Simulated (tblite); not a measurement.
# C5H10F6N2O2Si2: the cost of one run

Programs: tblite 0.8.0 and PySCF 2.14.0. All values are calculated, for the isolated system unless a continuum is named. Atoms count from 0, parts from 1.

## 1. Starting point

27 atoms, charge 0, multiplicity 1; geometry: rigid parts in contact. Parts: 1 = atoms 0–14, `N#CCO[SiH](N)[SiH3]`, charge 0; 2 = atoms 15–26, `OC(C(F)(F)F)C(F)(F)F`, charge 0.

## 2. Bringing the parts together with GFN2-xTB

The job: settings as JSON, then the geometry in Å.

```
{"job": {"kind": "dock", "xc": "GFN2-xTB", "basis": "xTB"}, "charge": 0, "multiplicity": 1, "parts": [{"atoms": "0-14", "charge": 0, "multiplicity": 1}, {"atoms": "15-26", "charge": 0, "multiplicity": 1}]}
N      1.203239     0.627290     2.811285
C      0.341636     1.009459     2.164909
C     -0.748432     1.463902     1.323773
O     -1.107148     0.535577     0.357105
Si    -0.205276     0.067022    -0.939640
N     -1.473466    -0.626827    -1.872582
Si     1.544277    -1.315010    -0.342011
H     -1.624801     1.646628     1.961129
H     -0.444799     2.416594     0.862898
H      0.200054     1.299300    -1.647056
H     -1.251867    -1.299455    -2.584562
H     -2.341220    -0.858729    -1.418690
H      2.746486    -0.573728     0.049361
H      1.923070    -2.157249    -1.485346
H      1.238247    -2.234773     0.759425
O      3.337402     2.927294     3.203940
C      3.561250     1.979401     4.190217
C      2.809170     2.456474     5.448041
F      1.492948     2.403175     5.248904
F      3.116897     3.699908     5.788252
F      3.077796     1.670274     6.495862
C      5.068037     1.800050     4.484087
F      5.305833     0.705245     5.205688
F      5.718411     1.649575     3.317399
F      5.619537     2.832219     5.109107
H      3.820143     2.709989     2.394205
H      3.163394     0.982092     3.930501
```

Method: GFN2-xTB search for minima from random contacts, gas phase.

Started as:

```console
OMP_NUM_THREADS=1 python cluster_run.py task.json out
```

One launch serves the whole session: the jobs run in the order shown.

**Question.** How long does this first job take on 1 thread of Arm Neoverse V2, shared host?

About 24 s.
